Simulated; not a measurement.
# AlClH5NOSi: molecular dynamics, part 2 of 2

Aim: follow the molecule's vibrations and see whether its bonds hold. The start is relaxed first. Runs: 250 steps of 0.5 fs under a Nosé-Hoover thermostat at 1000 K; 250 steps of 0.5 fs under a Nosé-Hoover thermostat at 300 K.

RKS B3LYP/STO-3G. The steps go on from the part before.

### 10 The log goes on: dynamics from the last frame of an earlier run

Output, continued (excerpt; [...] marks lines left out):

```text
md step    75: t =    37.50 fs  T =   647.4 K  F+E_penalty+E_count = -30264.66734104 eV  E_kin = 0.669514 eV  conserved = -30263.91822132 eV  (26 SCF iters)
[...]
md step    99: t =    49.50 fs  T =   422.5 K  F+E_penalty+E_count = -30264.47112719 eV  E_kin = 0.436949 eV  conserved = -30263.91688322 eV  (26 SCF iters)
[...]
md step   123: t =    61.50 fs  T =   220.6 K  F+E_penalty+E_count = -30264.31659117 eV  E_kin = 0.228165 eV  conserved = -30263.91700243 eV  (26 SCF iters)
[...]
md step   147: t =    73.50 fs  T =   308.4 K  F+E_penalty+E_count = -30264.45501836 eV  E_kin = 0.318923 eV  conserved = -30263.91787624 eV  (26 SCF iters)
[...]
md step   171: t =    85.50 fs  T =   547.5 K  F+E_penalty+E_count = -30264.74313819 eV  E_kin = 0.566210 eV  conserved = -30263.91792471 eV  (26 SCF iters)
md step   172: t =    86.00 fs  T =   523.2 K  F+E_penalty+E_count = -30264.72038618 eV  E_kin = 0.540998 eV  conserved = -30263.91812710 eV  (22 SCF iters)
```

### 11 The output, continued: dynamics from the last frame of an earlier run

The log, continued (excerpt; [...] marks lines left out):

```text
md step   173: t =    86.50 fs  T =   494.0 K  F+E_penalty+E_count = -30264.69261521 eV  E_kin = 0.510828 eV  conserved = -30263.91838023 eV  (26 SCF iters)
[...]
md step   192: t =    96.00 fs  T =   489.2 K  F+E_penalty+E_count = -30264.71106731 eV  E_kin = 0.505827 eV  conserved = -30263.91853262 eV  (26 SCF iters)
[...]
md step   211: t =   105.50 fs  T =   199.1 K  F+E_penalty+E_count = -30264.43618515 eV  E_kin = 0.205858 eV  conserved = -30263.91816846 eV  (27 SCF iters)
[...]
md step   230: t =   115.00 fs  T =   561.4 K  F+E_penalty+E_count = -30264.83082899 eV  E_kin = 0.580499 eV  conserved = -30263.91869663 eV  (26 SCF iters)
[...]
md step   249: t =   124.50 fs  T =   421.2 K  F+E_penalty+E_count = -30264.70483871 eV  E_kin = 0.435585 eV  conserved = -30263.91835719 eV  (26 SCF iters)
[...]
Atom 0 at    -0.194489    -0.554570    -0.315368 Å, force     1.030566    -0.740553    -0.995049 eV/Å
Atom 1 at    -0.296723    -1.554888     1.491318 Å, force    -0.041675    -0.083899     0.461592 eV/Å
Atom 2 at     0.892606    -1.045462    -1.515451 Å, force    -1.835999     0.607475     0.468649 eV/Å
Atom 3 at     2.521940    -1.038031    -1.352993 Å, force     2.057714    -0.627597    -0.465103 eV/Å
Atom 4 at     2.914109    -2.088629    -0.384305 Å, force     0.123578     0.558530    -0.510154 eV/Å
Atom 5 at     3.048783    -1.250486    -2.697519 Å, force    -0.080687    -0.526332     0.312269 eV/Å
Atom 6 at     3.198863     0.213342    -1.055819 Å, force    -0.404891     0.110390     0.606892 eV/Å
Atom 7 at    -1.338393     0.620967    -0.731181 Å, force    -1.333976     1.053466     0.225607 eV/Å
Atom 8 at    -2.048488     0.969549    -0.026332 Å, force     0.488512    -0.113337    -1.053516 eV/Å
Atom 9 at    -1.463147     1.062778    -1.680585 Å, force    -0.003142    -0.238142     0.948813 eV/Å
Dipole moment:    -0.135604     0.474111    -0.347145 e Å
```

Wall time 9.3 min (1 thread of Arm Neoverse V2, shared host); peak memory 0.11 GiB.

### 12 Frames and traces

The trajectory, every 13 steps (energies from step 0):

```csv
time (fs),T (K),potential energy change (meV/atom),conserved energy change (meV/atom)
0.0,300,0.0,0.00
6.5,779,-49.8,-0.20
13.0,539,-25.8,-0.04
19.5,649,-38.3,-0.17
26.0,649,-40.7,-0.11
32.5,360,-12.5,-0.13
39.0,619,-41.8,-0.16
45.5,204,-0.9,-0.05
52.0,644,-48.6,-0.19
58.5,370,-23.7,-0.08
65.0,434,-32.1,-0.21
71.5,418,-33.5,-0.13
78.0,303,-23.3,-0.18
84.5,590,-55.6,-0.21
91.0,207,-17.9,-0.12
97.5,532,-53.5,-0.25
104.0,220,-22.8,-0.13
110.5,421,-44.7,-0.26
117.0,456,-50.0,-0.17
123.5,383,-43.7,-0.26
125.0,430,-48.8,-0.20
```

time (fs), T (K) and a bar:
```
      0.0        300 ######
      5.5        722 ###########################
     11.0        719 ###########################
     16.5        442 #############
     21.5        783 ##############################
     27.0        558 ###################
     32.5        360 #########
     38.0        649 #######################
     43.5        286 #####
     49.0        381 ##########
     54.5        701 ##########################
     60.0        294 #####
     65.0        434 ############
     70.5        498 ################
     76.0        187 
     81.5        526 #################
     87.0        457 ##############
     92.5        277 #####
     98.0        522 #################
    103.5        233 ##
    108.5        220 ##
    114.0        566 ###################
    119.5        319 #######
    125.0        430 ############
```

Maxima of the velocity power spectrum (cm⁻¹, relative height; resolution about 530 cm⁻¹): 470 (36), 1070 (100).

### 13 Snapshots as a file

Positions (Å) and forces (eV/Å):

```xyz
10
time_fs=15.5 T=458 dE=-0.1788
Al   -0.250   -0.529   -0.401   -1.743    0.648    1.242
Cl   -0.117   -1.509    1.421   -0.058   -0.144    0.469
O     0.837   -0.785   -1.565    3.525   -1.103   -1.457
Si    2.516   -1.194   -1.203   -2.631   -1.268    0.825
H     2.828   -2.465   -0.530   -0.722    0.341    0.012
H     3.114   -1.500   -2.450    0.741    0.940   -0.858
H     2.867   -0.231   -0.200    0.922    0.692   -0.372
N    -1.556    0.557   -0.707    0.007   -0.069    0.202
H    -2.243    0.853    0.025    0.156    0.028   -0.686
H    -1.679    1.057   -1.618   -0.197   -0.065    0.622
10
time_fs=31.0 T=277 dE=-0.0354
Al   -0.298   -0.564   -0.471    1.546   -0.554    0.032
Cl   -0.150   -1.523    1.493   -0.154    0.716   -1.434
O     0.957   -0.904   -1.647   -3.832    0.866    0.850
Si    2.512   -1.162   -1.214    1.920    1.854   -0.547
H     2.632   -2.340   -0.453    0.568   -1.001    0.480
H     3.312   -0.962   -2.391   -0.061   -1.342   -0.760
H     3.149   -0.008   -0.630   -0.378    0.075    1.368
N    -1.518    0.672   -0.637    1.506   -1.230    0.430
H    -2.169    0.857    0.120   -0.754    0.152    0.969
H    -1.943    0.989   -1.496   -0.362    0.465   -1.387
10
time_fs=47.0 T=281 dE=-0.0924
Al   -0.280   -0.624   -0.487   -0.768    0.310    2.085
Cl   -0.191   -1.496    1.481    0.001    0.309   -0.916
O     0.833   -0.955   -1.657    3.098   -0.120   -0.342
Si    2.578   -1.095   -1.227   -2.721   -1.715   -0.391
H     2.816   -2.312   -0.499   -0.278   -0.257    0.397
H     3.222   -1.503   -2.475    0.193    1.252    0.126
H     2.991   -0.100   -0.258    0.334    0.590   -0.717
N    -1.433    0.696   -0.559   -0.404   -0.290   -0.203
H    -2.206    0.742    0.140    0.218   -0.145    0.330
H    -1.904    0.971   -1.446    0.328    0.067   -0.368
10
time_fs=62.5 T=209 dE=-0.0799
Al   -0.260   -0.663   -0.414    1.562    0.426   -2.696
Cl   -0.229   -1.459    1.429    0.120   -1.078    1.845
O     0.922   -0.987   -1.643   -3.153    0.135    0.719
Si    2.508   -1.099   -1.249    2.463    0.998    0.596
H     2.850   -2.243   -0.340   -0.059    0.804   -0.811
H     3.310   -0.910   -2.442   -0.176   -1.316   -0.382
H     2.958    0.194   -0.742   -0.265   -0.341    1.076
N    -1.361    0.642   -0.520   -2.301    1.252   -0.793
H    -2.207    0.723    0.128    1.106   -0.194   -0.461
H    -1.670    1.143   -1.414    0.703   -0.685    0.909
10
time_fs=78.0 T=303 dE=-0.2327
Al   -0.197   -0.643   -0.450   -2.096    0.649    2.669
Cl   -0.257   -1.477    1.461    0.141   -0.378    0.175
O     0.840   -1.024   -1.606    2.678   -0.500   -1.875
Si    2.519   -1.043   -1.272   -0.745   -2.069    1.229
H     2.920   -2.203   -0.433   -0.497    0.622   -0.282
H     3.108   -1.432   -2.514    0.607    0.873   -0.561
H     2.886    0.083   -0.420    0.293    0.294   -0.809
N    -1.356    0.600   -0.551   -0.013    0.410   -0.686
H    -2.063    0.848    0.148   -0.270   -0.050    0.469
H    -1.369    1.317   -1.291   -0.098    0.149   -0.329
10
time_fs=94.0 T=340 dE=-0.3231
Al   -0.207   -0.598   -0.388    0.925   -0.136   -1.585
Cl   -0.277   -1.522    1.516    0.042    0.159   -0.490
O     0.889   -1.079   -1.692   -1.596    0.785    1.647
Si    2.537   -1.051   -1.291    0.345    1.414   -1.156
H     2.814   -2.101   -0.387    0.579   -0.684    0.568
H     3.294   -1.047   -2.525   -0.148   -0.904   -0.135
H     3.059    0.229   -0.835   -0.455   -0.088    0.771
N    -1.404    0.649   -0.644    1.137   -2.005    0.510
H    -1.929    0.917    0.182   -0.878    0.590    0.787
H    -1.379    1.410   -1.311    0.049    0.869   -0.915
10
time_fs=109.5 T=322 dE=-0.3419
Al   -0.176   -0.569   -0.389   -1.503    0.269    1.673
Cl   -0.291   -1.553    1.531    0.162    0.511   -1.042
O     0.834   -1.056   -1.616    1.863   -0.427   -0.311
Si    2.563   -1.045   -1.329   -1.818   -0.006   -0.358
H     3.080   -1.987   -0.403   -0.074   -0.716    0.642
H     3.223   -1.419   -2.576   -0.115    0.747    0.114
H     2.768    0.227   -0.664    0.664    0.273   -0.556
N    -1.409    0.651   -0.673    0.809   -0.410   -0.160
H    -2.037    1.119    0.031    0.493   -0.285   -0.640
H    -1.299    1.218   -1.551   -0.481    0.044    0.637
10
time_fs=125.0 T=430 dE=-0.4885
Al   -0.195   -0.555   -0.315    1.031   -0.741   -0.995
Cl   -0.297   -1.555    1.491   -0.042   -0.084    0.462
O     0.893   -1.046   -1.516   -1.836    0.608    0.469
Si    2.522   -1.038   -1.353    2.058   -0.628   -0.465
H     2.914   -2.089   -0.384    0.124    0.558   -0.510
H     3.049   -1.250   -2.697   -0.081   -0.526    0.312
H     3.199    0.213   -1.056   -0.405    0.110    0.607
N    -1.338    0.621   -0.731   -1.334    1.054    0.226
H    -2.049    0.970   -0.026    0.488   -0.113   -1.054
H    -1.463    1.063   -1.681   -0.003   -0.238    0.949
```

On run 2: The conserved energy strays from its start by at most 0.27 meV/atom, 0.6 % of the mean kinetic energy, so a step of 0.5 fs is short enough over this time. The bonding pattern survives the run.

### 14 Outcome

The summary covers parts 1 to 2.

| quantity | value |
| --- | --- |
| relaxation of the start | 22 moves, 1.454 eV lower |
| run 1: length | 250 steps of 0.5 fs |
| run 1: temperature, first and last step | 1000 and 608 K |
| run 1: temperature, second half | mean 613 K, from 193 to 933 K |
| run 1: potential energy, second half | +66 meV/atom from this run's first step |
| run 1: largest change of the conserved energy | 0.45 meV/atom |
| run 1: bonds formed or broken | 0 |
| run 2: length | 250 steps of 0.5 fs |
| run 2: temperature, first and last step | 300 and 430 K |
| run 2: temperature, second half | mean 388 K, from 164 to 609 K |
| run 2: potential energy, second half | -37 meV/atom from this run's first step |
| run 2: largest change of the conserved energy | 0.27 meV/atom |
| run 2: bonds formed or broken | 0 |

Mean temperatures of the second halves: 613 K, 388 K. No bond formed or broke in any run. Averages from a run of 125 fs with 10 atoms are rough. The nuclei move classically, without zero-point motion, which matters most for hydrogen. In so small a basis the energies are only a sketch.
